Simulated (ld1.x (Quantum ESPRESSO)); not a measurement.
# A PAW potential for nickel, from input to tests

Do these settings give a usable potential? It is generated, then checked for transferability, scattering, ghosts and hardness.

The numbers are computed with ld1.x (Quantum ESPRESSO) 7.5 (PBEsol, scalar-relativistic, spin-unpolarised reference atom).

### Step 1. The design

The settings as typed:

| Item | Value |
| --- | --- |
| element | nickel (Ni, Z = 28) |
| type | PAW |
| frozen core | [Ne] 3s2 |
| valence charge | 16 |
| reference configuration | 3p6 3d8 4s2 4p0 |
| partial waves | 4s (bound): rcut 2.05, rcutus 2.30 bohr; 4s channel at 0.1 Ry: rcut 2.05, rcutus 2.30 bohr; 3p (bound): rcut 1.10, rcutus 1.30 bohr; 4p (bound, empty): rcut 1.10, rcutus 1.30 bohr; 3d (bound): rcut 1.55, rcutus 1.85 bohr; 3d channel at -0.15 Ry: rcut 1.55, rcutus 1.85 bohr |
| local potential | all-electron potential smoothed inside 1.65 bohr (lloc = -1) |
| core correction | not asked for |
| augmentation charge | BESSEL, radius 1.15 bohr |

The nodes and maxima of the atom's own shells, from an earlier all-electron run, set the scale for the radii.

All-electron outer shells of the reference configuration (PBEsol, scalar-relativistic, ld1.x):

| shell | level (eV) | outermost node (bohr) | outermost maximum (bohr) |
| --- | --- | --- | --- |
| 2p | -844.17 | – | 0.16 |
| 3s | -110.78 | 0.30 | 0.64 |
| 3p | -71.25 | 0.27 | 0.65 |
| 3d | -8.90 | – | 0.63 |
| 4s | -5.66 | 0.92 | 2.24 |
| 4p | -1.19 | 1.00 | 3.14 |

### Step 2. Generation

The input, Ni.in:

```
 &input
   title='Ni', zed=28., rel=1, dft='PBESOL', iswitch=3,
   config='[Ar] 3d8 4s2 4p0',
   nld=3, rlderiv=2.50, eminld=-7.0, emaxld=5.0, deld=0.02
 /
 &inputp
   pseudotype=3, lpaw=.true., tm=.true., lloc=-1, rcloc=1.65,
   nlcc=.false.,
   which_augfun='BESSEL', rmatch_augfun=1.15,
   file_pseudopw='Ni.UPF', file_wfcaegen='ae.wfc', file_wfcncgen='nc.wfc', file_beta='beta', file_chi='chi', file_wfcusgen='us.wfc'
 /
6
4S  1  0   2.00   0.00  2.05  2.30  0.0
4S  1  0   0.00   0.10  2.05  2.30  0.0
3P  2  1   6.00   0.00  1.10  1.30  0.0
4P  3  1   0.00   0.00  1.10  1.30  0.0
3D  3  2   8.00   0.00  1.55  1.85  0.0
3D  3  2   0.00  -0.15  1.55  1.85  0.0
 &test
   configts(1)='3p6 3d8 4s2 4p0'
 /
```

On the command line:

```console
$ ld1.x < Ni.in > Ni.out
```

Output in Ni.out (without the banner and most projector matrices):

```text
     Program LD1 v.7.5
     --------------------------- All-electron run ----------------------------

     Ni
     scalar relativistic calculation

     atomic number is 28.00
     dft =PBESOL   lsd =0 sic =0 latt =0  beta=0.20 tr2=1.0E-14
     Exchange-correlation= PBESOL
                           (   1   4  10   8   0   0   0)
     mesh =1195 r(mesh) =  98.77016 a.u. xmin = -7.00 dx = 0.01250
     1 Ry =  13.60569312 eV, c = 137.03599908

     n l     nl                  e(Ry)          e(Ha)          e(eV)
     1 0     1S 1( 2.00)      -603.0081      -301.5041     -8204.3437
     2 0     2S 1( 2.00)       -72.0919       -36.0459      -980.8602
     2 1     2P 1( 6.00)       -62.0452       -31.0226      -844.1684
     3 0     3S 1( 2.00)        -8.1420        -4.0710      -110.7772
     3 1     3P 1( 6.00)        -5.2371        -2.6186       -71.2545
     3 2     3D 1( 8.00)        -0.6542        -0.3271        -8.9004
     4 0     4S 1( 2.00)        -0.4162        -0.2081        -5.6621
     4 1     4P 1( 0.00)        -0.0876        -0.0438        -1.1922

     final scf error:  5.1E-15 reached in  39 iterations

     Etot =   -3038.473244 Ry,   -1519.236622 Ha,  -41340.534517 eV

     Ekin =    3080.334450 Ry,    1540.167225 Ha,   41910.085242 eV
     Encl =   -7295.645835 Ry,   -3647.822917 Ha,  -99262.318363 eV
     Eh   =    1300.641018 Ry,     650.320509 Ha,   17696.122551 eV
     Exc  =    -123.802877 Ry,     -61.901438 Ha,   -1684.423945 eV

     normalization and overlap integrals

     s(1S/1S) =  1.000000  <r> =   0.0541  <r2> =    0.0039  r(max) =   0.0353
     s(2S/2S) =  1.000000  <r> =   0.2451  <r2> =    0.0709  r(max) =   0.2055
     s(2P/2P) =  1.000000  <r> =   0.2154  <r2> =    0.0570  r(max) =   0.1641
     s(3S/3S) =  1.000000  <r> =   0.7406  <r2> =    0.6339  r(max) =   0.6410
     s(3P/3P) =  1.000000  <r> =   0.7790  <r2> =    0.7171  r(max) =   0.6491
     s(3D/3D) =  1.000000  <r> =   1.0113  <r2> =    1.3894  r(max) =   0.6252
     s(4S/4S) =  1.000000  <r> =   2.7945  <r2> =    9.1358  r(max) =   2.2374
     s(4P/4P) =  1.000000  <r> =   4.3319  <r2> =   22.9842  r(max) =   3.1355

     ------------------------ End of All-electron run ------------------------

     --------------------- Generating PAW atomic setup --------------------

      Generating local potential from pseudized AE potential:
      Matching radius rcloc =   1.6500

      Local pseudo, rcloc= 1.637 Estimated cut-off energy=     9.24 Ry

      Computing core charge for PAW:

       r > 0.35 : true rho core
       r < 0.35 : rho core = a sin(br)/r    a=  59.57  b=   7.35

      Integrated core pseudo-charge :   5.76
      Wfc-us  4S rcutus= 2.323  Estimated cut-off energy=     8.32 Ry
      Wfc-us  4S rcutus= 2.323  Estimated cut-off energy=     9.24 Ry
      Wfc-us  3P rcutus= 1.307  Estimated cut-off energy=    49.43 Ry
      Wfc-us  4P rcutus= 1.307  Estimated cut-off energy=    92.55 Ry
      Wfc-us  3D rcutus= 1.855  Estimated cut-off energy=    34.28 Ry
      Wfc-us  3D rcutus= 1.855  Estimated cut-off energy=    52.12 Ry

     Required augmentation: BESSEL   radius:    1.150000
     Suggested rho cutoff for augmentation:  74.62 Ry

     Estimated PAW energy = -345.934821 Ryd

     The PAW screened D coefficients
     0.98581     0.88195     0.00000     0.00000     0.00000     0.00000
     0.88195     0.79016     0.00000     0.00000     0.00000     0.00000
     0.00000     0.00000    -5.62068    -0.87885     0.00000     0.00000
     0.00000     0.00000    -0.87885    -0.51805     0.00000     0.00000
     0.00000     0.00000     0.00000     0.00000    -1.32174    -0.71289
     0.00000     0.00000     0.00000     0.00000    -0.71289    -0.45129

     The PAW descreened D coefficients (US)
    -1.14184    -1.00900     0.00000     0.00000     0.00000     0.00000
    -1.00900    -0.89210     0.00000     0.00000     0.00000     0.00000
     0.00000     0.00000    -2.29701    -1.22911     0.00000     0.00000
     0.00000     0.00000    -1.22911    -0.77978     0.00000     0.00000
     0.00000     0.00000     0.00000     0.00000     6.03579     3.03581
     0.00000     0.00000     0.00000     0.00000     3.03581     1.45647

     ------------------- End of pseudopotential generation -------------------

     [... the all-electron block is printed once more ...]


     Computing logarithmic derivative in   2.48821
     Computing logarithmic derivative in   2.48821
     Computing the partial wave expansion
     R is outside the sphere for l=    0 j= 0.00
     R is outside the sphere for l=    0 j= 0.00
     R is outside the sphere for l=    1 j= 0.00
     R is outside the sphere for l=    1 j= 0.00
     R is outside the sphere for l=    2 j= 0.00
     R is outside the sphere for l=    2 j= 0.00

     ---------------------- Testing the pseudopotential ----------------------

     Ni
     scalar relativistic calculation

     atomic number is 28.00   valence charge is 16.00
     dft = SLA  PW   PSX  PSC   lsd =0 sic =0 latt =0  beta=0.20 tr2=1.0E-14
     mesh =1195 r(mesh) =  98.77016 xmin = -7.00 dx = 0.01250

     n l     nl             e AE (Ry)        e PS (Ry)    De AE-PS (Ry)
     2 1     3P   1( 6.00)       -5.23711       -5.23710       -0.00001
     3 2     3D   1( 8.00)       -0.65417       -0.65416       -0.00001
     1 0     4S   1( 2.00)       -0.41616       -0.41616        0.00000
     3 1     4P   1( 0.00)       -0.08762       -0.08762       -0.00000

     eps = 1.4E-16  iter =  6

     Etot =   -3038.473244 Ry,   -1519.236622 Ha,  -41340.534517 eV
     Etotps =  -345.934752 Ry,    -172.967376 Ha,   -4706.682079 eV

     Ekin =     316.703377 Ry,     158.351689 Ha,    4308.968965 eV
     Encl =    -764.620016 Ry,    -382.310008 Ha,  -10403.185293 eV
     Ehrt =     225.784778 Ry,     112.892389 Ha,    3071.958404 eV
     Ecxc =    -123.802892 Ry,     -61.901446 Ha,   -1684.424155 eV

     ---------------------- End of pseudopotential test ----------------------
```

Run time: 2.5 s. Hardware: 1 thread of Neoverse-V2, shared host. This counts the later configuration tests of the new file too.

Partial waves on a coarse radial grid (AE all-electron, PS pseudo):

```csv
r (bohr),3p AE,3p PS,3d AE,3d PS
0.115,-0.6338,0.0578,0.1273,0.0019
0.230,-0.2635,0.2169,0.4477,0.0146
0.345,0.4545,0.4386,0.7322,0.0465
0.460,0.9635,0.6704,0.9045,0.1013
0.575,1.1896,0.8610,0.9744,0.1775
0.690,1.2121,0.9738,0.9741,0.2681
0.805,1.1214,0.9948,0.9331,0.3628
0.920,0.9814,0.9343,0.8720,0.4497
1.035,0.8296,0.8198,0.8029,0.5181
1.150,0.6855,0.6852,0.7327,0.5606
1.265,0.5574,0.5575,0.6651,0.5747
1.380,0.4482,0.4482,0.6018,0.5627
1.495,0.3575,0.3575,0.5435,0.5311
1.610,0.2833,0.2833,0.4906,0.4883
1.725,0.2235,0.2235,0.4427,0.4426
1.840,0.1757,0.1757,0.3995,0.3995
1.955,0.1377,0.1377,0.3607,0.3607
2.070,0.1077,0.1077,0.3259,0.3259
2.185,0.0841,0.0841,0.2945,0.2945
2.300,0.0655,0.0655,0.2663,0.2663
2.415,0.0510,0.0510,0.2409,0.2409
2.530,0.0397,0.0397,0.2180,0.2180
2.645,0.0308,0.0308,0.1974,0.1974
2.760,0.0239,0.0239,0.1787,0.1787
2.875,0.0185,0.0185,0.1619,0.1619
2.990,0.0144,0.0144,0.1467,0.1467
```

### Step 3. Testing the new file in other configurations

The input, Ni.test.in:

```
 &input
   title='Ni', zed=28., rel=1, dft='PBESOL', iswitch=2,
   config='[Ar] 3d8 4s2 4p0'
 /
 &test
   file_pseudo='Ni.UPF', nconf=8,
   configts(1)='3p6 3d8 4s2 4p0',
   configts(2)='3p6 3d8 4s1 4p0',
   configts(3)='3p6 3d8 4s0 4p0',
   configts(4)='3p6 3d7 4s0 4p0',
   configts(5)='3p6 3d8.5 4s1.5 4p0',
   configts(6)='3p6 3d8 4s0 4p2',
   configts(7)='3p6 3d8 4s0 4p1',
   configts(8)='3p6 3d9 4s0 4p0'
 /
```

On the command line:

```console
$ ld1.x < Ni.test.in > Ni.test.out
```

Ni.test.out, the pseudopotential blocks, each with the warnings that came before it:

```text
     ---------------------- Testing the pseudopotential ----------------------

     Ni
     scalar relativistic calculation

     atomic number is 28.00   valence charge is 16.00
     dft =SLA  PW   PSX  PSC   lsd =0 sic =0 latt =0  beta=0.20 tr2=1.0E-14
     mesh =1195 r(mesh) =  98.77016 xmin = -7.00 dx = 0.01250

     n l     nl             e AE (Ry)        e PS (Ry)    De AE-PS (Ry)
     2 1     3P   1( 6.00)       -5.23711       -5.23710       -0.00001
     3 2     3D   1( 8.00)       -0.65417       -0.65416       -0.00001
     1 0     4S   1( 2.00)       -0.41616       -0.41616        0.00000
     3 1     4P   1( 0.00)       -0.08762       -0.08762       -0.00000

     eps = 2.5E-16  iter =  6

     Etot =   -3038.473244 Ry,   -1519.236622 Ha,  -41340.534517 eV
     Etotps =  -345.934752 Ry,    -172.967376 Ha,   -4706.682079 eV

     Ekin =     316.703377 Ry,     158.351689 Ha,    4308.968964 eV
     Encl =    -764.620016 Ry,    -382.310008 Ha,  -10403.185292 eV
     Ehrt =     225.784778 Ry,     112.892389 Ha,    3071.958404 eV
     Ecxc =    -123.802892 Ry,     -61.901446 Ha,   -1684.424155 eV

     ---------------------- End of pseudopotential test ----------------------

     Warning: n=2, l=1 expected 0 nodes, found 1
     ---------------------- Testing the pseudopotential ----------------------

     Ni
     [...]
     n l     nl             e AE (Ry)        e PS (Ry)    De AE-PS (Ry)
     2 1     3P   1( 6.00)       -5.90798       -5.90804        0.00006
     3 2     3D   1( 8.00)       -1.31961       -1.31989        0.00028
     1 0     4S   1( 1.00)       -0.96845       -0.96816       -0.00028
     3 1     4P   1( 0.00)       -0.55314       -0.55321        0.00007

     eps = 5.5E-16  iter = 11

     Etot =   -3037.787020 Ry,   -1518.893510 Ha,  -41331.197968 eV
     Etotps =  -345.248585 Ry,    -172.624292 Ha,   -4697.346298 eV
     dEtot_ae =       0.686224 Ry
     dEtot_ps =       0.686167 Ry,   Delta E=       0.000056 Ry

     [...]
     ---------------------- End of pseudopotential test ----------------------

     Warning: n=3, l=2 expected 0 nodes, found 1
     ---------------------- Testing the pseudopotential ----------------------

     Ni
     [...]
     n l     nl             e AE (Ry)        e PS (Ry)    De AE-PS (Ry)
     2 1     3P   1( 6.00)       -6.68239       -6.68173       -0.00065
     3 2     3D   1( 8.00)       -2.08291       -2.08246       -0.00045
     1 0     4S   1( 0.00)       -1.57641       -1.57556       -0.00085
     3 1     4P   1( 0.00)       -1.08772       -1.08793        0.00021

     eps = 5.4E-15  iter =183

     Etot =   -3036.518386 Ry,   -1518.259193 Ha,  -41313.937317 eV
     Etotps =  -343.980358 Ry,    -171.990179 Ha,   -4680.091186 eV
     dEtot_ae =       1.954858 Ry
     dEtot_ps =       1.954395 Ry,   Delta E=       0.000464 Ry

     [...]
     ---------------------- End of pseudopotential test ----------------------

     BEWARE! Errors in PS-KS equations
     Warning: n=1, l=0 expected 0 nodes, found 4
     Warning: n=3, l=1 expected 1 nodes, found 3
     ---------------------- Testing the pseudopotential ----------------------

     Ni
     [...]
     n l     nl             e AE (Ry)        e PS (Ry)    De AE-PS (Ry)
     2 1     3P   1( 6.00)       -8.12347       -8.12347        0.00000
     3 2     3D   1( 7.00)       -3.45662       -3.63850        0.18189  !
     1 0     4S   1( 0.00)       -2.43992       -2.43992        0.00000
     3 1     4P   1( 0.00)       -1.84973       -1.84973        0.00000

     eps = 1.3E-20  iter =  4

     Etot =   -3033.766837 Ry,   -1516.883419 Ha,  -41276.500594 eV
     Etotps =  -163.105372 Ry,     -81.552686 Ha,   -2219.161640 eV
     dEtot_ae =       4.706407 Ry
     dEtot_ps =     182.829380 Ry,   Delta E=    -178.122974 Ry

     [...]
     ---------------------- End of pseudopotential test ----------------------

     ---------------------- Testing the pseudopotential ----------------------

     Ni
     [...]
     n l     nl             e AE (Ry)        e PS (Ry)    De AE-PS (Ry)
     2 1     3P   1( 6.00)       -5.04274       -5.04212       -0.00062
     3 2     3D   1( 8.50)       -0.48586       -0.48587        0.00000
     1 0     4S   1( 1.50)       -0.37127       -0.37125       -0.00002
     3 1     4P   1( 0.00)       -0.06830       -0.06839        0.00009

     eps = 1.6E-15  iter = 29

     Etot =   -3038.560536 Ry,   -1519.280268 Ha,  -41341.722182 eV
     Etotps =  -346.022128 Ry,    -173.011064 Ha,   -4707.870884 eV
     dEtot_ae =      -0.087292 Ry
     dEtot_ps =      -0.087376 Ry,   Delta E=       0.000084 Ry

     [...]
     ---------------------- End of pseudopotential test ----------------------

     ---------------------- Testing the pseudopotential ----------------------

     Ni
     [...]
     n l     nl             e AE (Ry)        e PS (Ry)    De AE-PS (Ry)
     2 1     3P   1( 6.00)       -5.50764       -5.50764       -0.00001
     3 2     3D   1( 8.00)       -0.91605       -0.91614        0.00010
     1 0     4S   1( 0.00)       -0.57760       -0.57699       -0.00061
     3 1     4P   1( 2.00)       -0.20744       -0.20743       -0.00001

     eps = 4.2E-15  iter = 12

     Etot =   -3037.771887 Ry,   -1518.885944 Ha,  -41330.992073 eV
     Etotps =  -345.233971 Ry,    -172.616985 Ha,   -4697.147463 eV
     dEtot_ae =       0.701357 Ry
     dEtot_ps =       0.700781 Ry,   Delta E=       0.000575 Ry

     [...]
     ---------------------- End of pseudopotential test ----------------------

     ---------------------- Testing the pseudopotential ----------------------

     Ni
     [...]
     n l     nl             e AE (Ry)        e PS (Ry)    De AE-PS (Ry)
     2 1     3P   1( 6.00)       -6.02985       -6.02950       -0.00035
     3 2     3D   1( 8.00)       -1.43640       -1.43621       -0.00019
     1 0     4S   1( 0.00)       -1.04082       -1.04012       -0.00070
     3 1     4P   1( 1.00)       -0.61650       -0.61648       -0.00002

     eps = 9.2E-15  iter = 12

     Etot =   -3037.367138 Ry,   -1518.683569 Ha,  -41325.485179 eV
     Etotps =  -344.829197 Ry,    -172.414598 Ha,   -4691.640230 eV
     dEtot_ae =       1.106106 Ry
     dEtot_ps =       1.105556 Ry,   Delta E=       0.000550 Ry

     [...]
     ---------------------- End of pseudopotential test ----------------------

     BEWARE! Errors in PS-KS equations
     ---------------------- Testing the pseudopotential ----------------------

     Ni
     [...]
     n l     nl             e AE (Ry)        e PS (Ry)    De AE-PS (Ry)
     2 1     3P   1( 6.00)       -5.48645       -5.44476       -0.04169  !
     3 2     3D   1( 9.00)       -0.95142       -1.01393        0.06252  !
     1 0     4S   1( 0.00)       -0.83906       -0.83906        0.00000
     3 1     4P   1( 0.00)       -0.46406       -0.46406        0.00000

     eps = 2.7E-16  iter = 16

     Etot =   -3038.012846 Ry,   -1519.006423 Ha,  -41334.270486 eV
     Etotps =  -130.688956 Ry,     -65.344478 Ha,   -1778.113828 eV
     dEtot_ae =       0.460398 Ry
     dEtot_ps =     215.245796 Ry,   Delta E=    -214.785399 Ry

     [...]
     ---------------------- End of pseudopotential test ----------------------
```

2 tests gave no usable energy difference (3p6 3d7 4s0 4p0; 3p6 3d9 4s0 4p0).

Excitation and ionisation energies from 3p6 3d8 4s2 4p0, with the error of the potential. A star marks tests that logged a warning.

| valence configuration | charge | ΔE all-electron (eV) | error AE − PS (meV) |
| --- | --- | --- | --- |
| 3p6 3d8 4s1 4p0 * | +1 | 9.337 | +0.8 |
| 3p6 3d8 4s0 4p0 * | +2 | 26.597 | +6.3 |
| 3p6 3d8.5 4s1.5 4p0 | 0 | -1.188 | +1.1 |
| 3p6 3d8 4s0 4p2 | 0 | 9.542 | +7.8 |
| 3p6 3d8 4s0 4p1 | +1 | 15.049 | +7.5 |

### Step 4. Logarithmic derivatives

Taken from the files of the generation run. The phase is arctan(r·u′/u) with u = r·R, unwrapped, with energies in Ry. A pole is an energy at which the radial function vanishes at the test radius. The pseudo phase is shifted by a multiple of π to meet the all-electron one at the reference energy. Levels narrower than the energy grid can be missing from the poles. The last column is the largest difference on the grid between −1 and +1 Ry.

| channel | radius (bohr) | reference (Ry) | poles AE | poles PS | window around the reference with phases within 0.05 rad (Ry) | largest difference near zero (rad) |
| --- | --- | --- | --- | --- | --- | --- |
| s | 2.49 | -0.42 | 1.51 | 1.50, 2.96 | below 2.7 | 0.000 |
| p | 2.49 | -0.09 | -5.22, 2.60 | -5.22, 2.60 | the whole range | 0.000 |
| d | 2.49 | -0.65 | -0.54, 4.52 | -0.54, 4.64 | the whole range | 0.000 |

Phases (rad) along the scan:

```csv
E (Ry),d AE,d PS,s AE,s PS
-7.00,1.421,1.421,1.409,1.408
-6.48,1.416,1.416,1.401,1.400
-5.96,1.409,1.409,1.392,1.392
-5.44,1.402,1.402,1.382,1.381
-4.92,1.394,1.394,1.370,1.369
-4.40,1.384,1.384,1.355,1.355
-3.88,1.373,1.373,1.336,1.336
-3.36,1.359,1.359,1.312,1.311
-2.84,1.341,1.341,1.278,1.278
-2.32,1.317,1.317,1.227,1.227
-1.80,1.280,1.280,1.143,1.143
-1.28,1.207,1.207,0.969,0.969
-0.76,0.359,0.359,0.469,0.469
-0.24,-1.801,-1.801,-0.696,-0.696
0.28,-1.945,-1.945,-1.254,-1.254
0.80,-2.120,-2.120,-1.447,-1.447
1.32,-2.505,-2.503,-1.545,-1.545
1.84,-3.438,-3.427,-1.610,-1.612
2.36,-4.170,-4.161,-1.664,-1.673
2.88,-4.445,-4.437,-1.716,-2.795
3.40,-4.573,-4.566,-1.779,-4.876
3.92,-4.650,-4.642,-1.867,-4.957
4.44,-4.705,-4.695,-2.022,-5.073
4.96,-4.751,-4.738,-2.385,-5.301
```

### Step 5. Cutoff and ghost test in a Bessel basis

This step uses the generator's waves and projectors in a separate script. Basis: spherical Bessel functions vanishing at 20 bohr, q² up to the cutoff; potential fixed at the reference.

All-electron valence levels (Ry): 4s -0.4162, 3p -5.2371, 4p -0.0876, 3d -0.6542. The lowest levels of each channel (Ry) by cutoff; the last column sums, over occupied levels, occupation times the distance from the level at 400 Ry. A positive value at high cutoff is not a bound level.

```csv
cutoff (Ry),s #1,p #1,p #2,d #1,f #1,Σ f·Δε (mRy)
8,-0.4161,-3.0011,-0.0190,-0.1256,0.1135,17644.4
18,-0.4162,-4.8483,-0.0525,-0.6149,0.1135,2647.2
30,-0.4162,-5.1909,-0.0647,-0.6532,0.1135,285.4
50,-0.4162,-5.2359,-0.0761,-0.6541,0.1135,7.9
70,-0.4162,-5.2365,-0.0864,-0.6542,0.1135,4.0
90,-0.4162,-5.2370,-0.0874,-0.6542,0.1135,0.7
110,-0.4162,-5.2370,-0.0875,-0.6542,0.1135,0.6
400,-0.4162,-5.2371,-0.0876,-0.6542,0.1135,0.0
```

The sum stays within 10 mRy from 50 Ry and within 1 mRy from 90 Ry. The sum leaves out empty levels, which can need more. Ghost test: no level below the all-electron spectrum of its channel (s, p, d, f tested).

### Step 6. Summary of results

```
                                                quantity                                             value
               cutoffs for 10 and 1 mRy, occupied levels                                   50 Ry and 90 Ry
                                            bound ghosts                                        none found
                            largest test error (AE − PS)  +7.8 meV, for 3p6 3d8 4s0 4p2 (2 tests unsolved)
largest phase difference near zero energy, channels read                                         0.000 rad
         lowest eigenvalue of the overlap (Bessel basis)                                         0.114 (p)
```

The worst unpolarised test, 3p6 3d8 4s0 4p2, is off by 7.8 meV on 9.5 eV; by total energies transferability rates as good where solved. Of the tests 2 gave no usable energy difference, which is a warning in itself. The potential is of middling hardness: the looser tolerance needs 50 Ry. The slowest occupied level is 3p: taken alone it needs 55 Ry to come within 1 mRy, against 30 Ry for 3d. The Bessel-basis test finds no level below the valence levels. Near zero energy the phases of the channels with partial waves agree within 0.001 rad. All of this concerns the isolated atom, not yet a solid.
